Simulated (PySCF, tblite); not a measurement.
# C₃H₉NSSi: a rotation path, then NMR shifts on frames

How do NMR shifts of C₃H₉NSSi (`C/N=C\[SiH2]SC`) change as the atoms move?

Computed with tblite 0.8.0 and PySCF 2.14.0, with density-fitted response routines of our own, on a single molecule in the gas phase. Atoms count from 0, in the outputs and in this text.

**1. Starting geometry**

15 atoms, charge 0, multiplicity 1; geometry from: GFN2-xTB.

Bonds of the start (Å): C0–N1 1.42, N1–C2 1.26, C2–Si3 1.90, Si3–S4 2.15, S4–C5 1.82, C0–H6 1.09, C0–H7 1.09, C0–H8 1.10, C2–H9 1.09, Si3–H10 1.46, Si3–H11 1.46, C5–H12 1.08, C5–H13 1.09, C5–H14 1.09.

**2. The rotation path with GFN2-xTB**

What the job is given:

```
{"job": {"kind": "neb", "xc": "GFN2-xTB", "basis": "xTB", "atoms": [2, 3, 4, 5], "turn": 120}, "charge": 0, "multiplicity": 1}
C     -2.559691     0.196114     0.340763
N     -2.330331    -1.049306    -0.305797
C     -1.223109    -1.333431    -0.824843
Si     0.370340    -0.302125    -0.977403
S      1.202207     0.005608     0.979229
C      2.803925     0.730687     0.512597
H     -3.419656     0.671414    -0.133691
H     -2.826766    -0.010510     1.378235
H     -1.695012     0.874009     0.315462
H     -1.180890    -2.319504    -1.280252
H      0.173144     1.009251    -1.596259
H      1.339345    -1.075818    -1.750557
H      3.326442     0.954834     1.436410
H      3.372745     0.014618    -0.072519
H      2.642892     1.642149    -0.054598
```

With the program's defaults for keys left out, this is: GFN2-xTB climbing-image nudged elastic band, gas phase.

Started as:

```console
> OMP_NUM_THREADS=1 python probes_run.py task.json out
```

This one command runs all jobs of the session in turn.

Log:

```text
image   E - E0 / eV
  0      -0.0000
  1       0.0112
  2       0.0379
  3       0.0669
  4       0.0836
  5       0.0889
  6       0.0842
  7       0.0719
  8       0.0272
```

The final band, with the dihedral C2–Si3–S4–C5:

```csv
image,dihedral (°),energy (eV),energy (kcal/mol)
0,171,0.000,0.0
1,188,0.011,0.3
2,204,0.038,0.9
3,222,0.067,1.5
4,239,0.084,1.9
5,255,0.089,2.1
6,272,0.084,1.9
7,297,0.072,1.7
8,304,0.027,0.6
```

**3. Nuclear shieldings: image 0, PBE0/pcSseg-1**

What the job is given:

```
{"job": {"kind": "nmr", "xc": "PBE0", "basis": "pcSseg-1", "pop": false}, "charge": 0, "multiplicity": 1}
C     -2.559700     0.196100     0.340800
N     -2.330300    -1.049300    -0.305800
C     -1.223100    -1.333400    -0.824800
Si     0.370300    -0.302100    -0.977400
S      1.202200     0.005600     0.979200
C      2.803900     0.730700     0.512600
H     -3.419700     0.671400    -0.133700
H     -2.826800    -0.010500     1.378200
H     -1.695000     0.874000     0.315500
H     -1.180900    -2.319500    -1.280300
H      0.173100     1.009300    -1.596300
H      1.339300    -1.075800    -1.750600
H      3.326400     0.954800     1.436400
H      3.372700     0.014600    -0.072500
H      2.642900     1.642100    -0.054600
```

Method: GIAO PBE0/pcSseg-1 NMR shielding, non-relativistic, gas phase.

Log:

```text
coarse grid: 13152 points
cycle   1  E = -861.5680399612  dE =  4.556e-01  |g| = 3.343e-01  |ddm| = 3.410e+00
cycle   2  E = -861.5496732176  dE =  1.837e-02  |g| = 4.434e-01  |ddm| = 8.928e-01
cycle   3  E = -861.5967502054  dE = -4.708e-02  |g| = 1.165e-01  |ddm| = 5.275e-01
cycle   4  E = -861.5994755143  dE = -2.725e-03  |g| = 3.562e-02  |ddm| = 9.535e-02
cycle   5  E = -861.5997578931  dE = -2.824e-04  |g| = 4.584e-03  |ddm| = 3.502e-02
cycle   6  E = -861.5997635248  dE = -5.632e-06  |g| = 1.746e-03  |ddm| = 8.594e-03
final grid: 116640 points
cycle   7  E = -861.6356925384  dE = -2.215e-05  |g| = 8.058e-03  |ddm| = 2.367e-02
cycle   8  E = -861.6356836585  dE =  8.880e-06  |g| = 9.955e-03  |ddm| = 1.509e-02
cycle   9  E = -861.6357084379  dE = -2.478e-05  |g| = 1.208e-03  |ddm| = 8.805e-03
cycle  10  E = -861.6357087560  dE = -3.182e-07  |g| = 3.076e-04  |ddm| = 9.729e-04
cycle  11  E = -861.6357087748  dE = -1.875e-08  |g| = 9.855e-05  |ddm| = 2.914e-04
cycle  12  E = -861.6357087773  dE = -2.549e-09  |g| = 1.971e-05  |ddm| = 1.131e-04
cycle  13  E = -861.6357087774  dE = -8.959e-11  |g| = 4.620e-06  |ddm| = 2.239e-05
converged SCF energy = -861.6357087774

GIAO shielding tensors (ppm)
atom      isotropic    diamagn.    paramagn.     s11        s22        s33       span
  0 C      132.195     251.485    -119.290    111.980    114.989    169.617     57.637
  1 N     -215.939     325.326    -541.264   -740.329   -190.702    283.215   1023.544
  2 C       19.403     258.537    -239.134    -81.291     21.369    118.130    199.421
  3 Si     403.468     881.553    -478.086    353.469    404.189    452.745     99.276
  4 S      728.837    1060.485    -331.648    611.823    647.105    927.584    315.760
  5 C      171.693     251.064     -79.370    159.706    164.520    190.854     31.148
  6 H       27.434      28.932      -1.498     25.075     26.069     31.158      6.082
  7 H       27.376      30.225      -2.849     25.267     26.435     30.427      5.159
  8 H       28.129      33.274      -5.145     24.895     28.127     31.366      6.471
  9 H       23.112      29.322      -6.209     21.068     21.329     26.940      5.872
 10 H       26.574      30.475      -3.901     24.199     24.262     31.260      7.061
 11 H       27.125      30.584      -3.459     23.551     25.131     32.694      9.144
 12 H       29.564      28.974       0.590     23.778     26.708     38.206     14.429
 13 H       29.767      29.586       0.181     24.158     27.634     37.509     13.351
 14 H       29.718      30.216      -0.498     24.094     27.734     37.324     13.230
```

Run time: 16 s. Hardware: 1 thread of Arm Neoverse V1, shared host; peak memory 0.74 GiB.

Shifts follow as δ = σ(reference) − σ, with reference shieldings (ppm) from runs at the same level and on the same kind of geometry: 1H TMS 31.72, 13C TMS 186.9, 29Si TMS 349.2, 15N NH3 267.7, 33S CS2 504. The references are single molecules in the gas phase, so shifts against H2O, NH3, PH3, H3PO4 or CFCl3 are not on the usual liquid scales and can be off by tens of ppm. Each atom is listed at this fixed geometry, with no averaging over motion; a spectrum would average atoms that exchange fast.

```csv
atoms,environment,σ (ppm),δ (ppm)
C2,C=N carbon,19.4,167.5
C0,methyl carbon bonded to N,132.2,54.7
C5,methyl carbon bonded to S,171.7,15.2
H9,hydrogen on a C=N carbon,23.11,8.60
H10,"hydrogen on a silicon bonded to C, S",26.57,5.14
H11,"hydrogen on a silicon bonded to C, S",27.13,4.59
H7,hydrogen on a methyl carbon bonded to N,27.38,4.34
H6,hydrogen on a methyl carbon bonded to N,27.43,4.28
H8,hydrogen on a methyl carbon bonded to N,28.13,3.59
H12,hydrogen on a methyl carbon bonded to S,29.56,2.15
H14,hydrogen on a methyl carbon bonded to S,29.72,2.00
H13,hydrogen on a methyl carbon bonded to S,29.77,1.95
N1,imine nitrogen,-215.9,483.7
Si3,"silicon bonded to C, S, 2 H",403.5,-54.3
S4,"sulfur bonded to C, Si",729,-225
```

**4. Shielding tensors: image 2, PBE0/pcSseg-1**

What the job is given:

```
{"job": {"kind": "nmr", "xc": "PBE0", "basis": "pcSseg-1", "pop": false}, "charge": 0, "multiplicity": 1}
C     -2.306700     0.313200     0.373700
N     -2.314100    -0.933900    -0.311100
C     -1.290300    -1.379100    -0.887100
Si     0.445900    -0.615700    -1.071700
S      1.356600    -0.473000     0.874200
C      2.540400     0.878900     0.582600
H     -3.097800     0.935900    -0.046300
H     -2.554500     0.121900     1.418700
H     -1.347300     0.845000     0.318800
H     -1.429100    -2.343300    -1.368900
H      0.425900     0.736100    -1.629100
H      1.257900    -1.491300    -1.912300
H      3.080100     1.023700     1.512200
H      3.228600     0.605600    -0.210200
H      2.000100     1.784100     0.323300
```

Level: GIAO PBE0/pcSseg-1 NMR shielding, non-relativistic, gas phase.

Log:

```text
coarse grid: 13152 points
cycle   1  E = -861.5668857213  dE =  4.504e-01  |g| = 3.365e-01  |ddm| = 3.414e+00
cycle   2  E = -861.5479068878  dE =  1.898e-02  |g| = 4.483e-01  |ddm| = 9.011e-01
cycle   3  E = -861.5960676683  dE = -4.816e-02  |g| = 1.179e-01  |ddm| = 5.320e-01
cycle   4  E = -861.5988695953  dE = -2.802e-03  |g| = 3.576e-02  |ddm| = 9.803e-02
cycle   5  E = -861.5991534488  dE = -2.839e-04  |g| = 4.610e-03  |ddm| = 3.422e-02
cycle   6  E = -861.5991591695  dE = -5.721e-06  |g| = 1.723e-03  |ddm| = 8.619e-03
final grid: 116640 points
cycle   7  E = -861.6347600064  dE = -2.178e-05  |g| = 8.299e-03  |ddm| = 2.339e-02
cycle   8  E = -861.6347504800  dE =  9.526e-06  |g| = 1.028e-02  |ddm| = 1.595e-02
cycle   9  E = -861.6347768278  dE = -2.635e-05  |g| = 1.310e-03  |ddm| = 9.346e-03
cycle  10  E = -861.6347772100  dE = -3.822e-07  |g| = 2.967e-04  |ddm| = 1.054e-03
cycle  11  E = -861.6347772276  dE = -1.760e-08  |g| = 9.356e-05  |ddm| = 2.933e-04
cycle  12  E = -861.6347772299  dE = -2.274e-09  |g| = 2.064e-05  |ddm| = 1.091e-04
cycle  13  E = -861.6347772300  dE = -1.094e-10  |g| = 4.788e-06  |ddm| = 2.581e-05
converged SCF energy = -861.6347772300

GIAO shielding tensors (ppm)
atom      isotropic    diamagn.    paramagn.     s11        s22        s33       span
  0 C      133.124     251.282    -118.158    114.455    117.774    167.142     52.687
  1 N     -221.223     325.231    -546.453   -752.856   -192.545    281.733   1034.589
  2 C       18.101     258.069    -239.968    -83.981     17.949    120.336    204.317
  3 Si     402.782     881.246    -478.464    353.929    402.460    451.957     98.028
  4 S      728.964    1060.021    -331.056    605.638    669.968    911.288    305.650
  5 C      171.690     251.026     -79.336    157.422    168.332    189.316     31.894
  6 H       27.480      29.310      -1.829     25.131     26.173     31.136      6.005
  7 H       27.366      30.286      -2.920     25.225     26.508     30.365      5.139
  8 H       27.895      33.448      -5.553     24.195     27.822     31.668      7.473
  9 H       23.111      28.804      -5.693     20.969     21.327     27.038      6.069
 10 H       26.730      30.889      -4.159     24.616     25.193     30.381      5.765
 11 H       26.911      29.987      -3.076     22.754     25.003     32.976     10.222
 12 H       29.697      29.077       0.620     23.965     26.769     38.357     14.392
 13 H       29.762      29.363       0.400     24.060     27.587     37.640     13.580
 14 H       29.669      31.060      -1.391     23.865     28.241     36.901     13.036
```

Run time: 15 s. Hardware: 1 thread of Arm Neoverse V1, shared host; peak memory 0.76 GiB.

This run: δ C2 168.8, C0 53.8, C5 15.2, N1 489.0, H9 8.61, H10 4.99 ppm.

(Continued in part 2 of 2.)
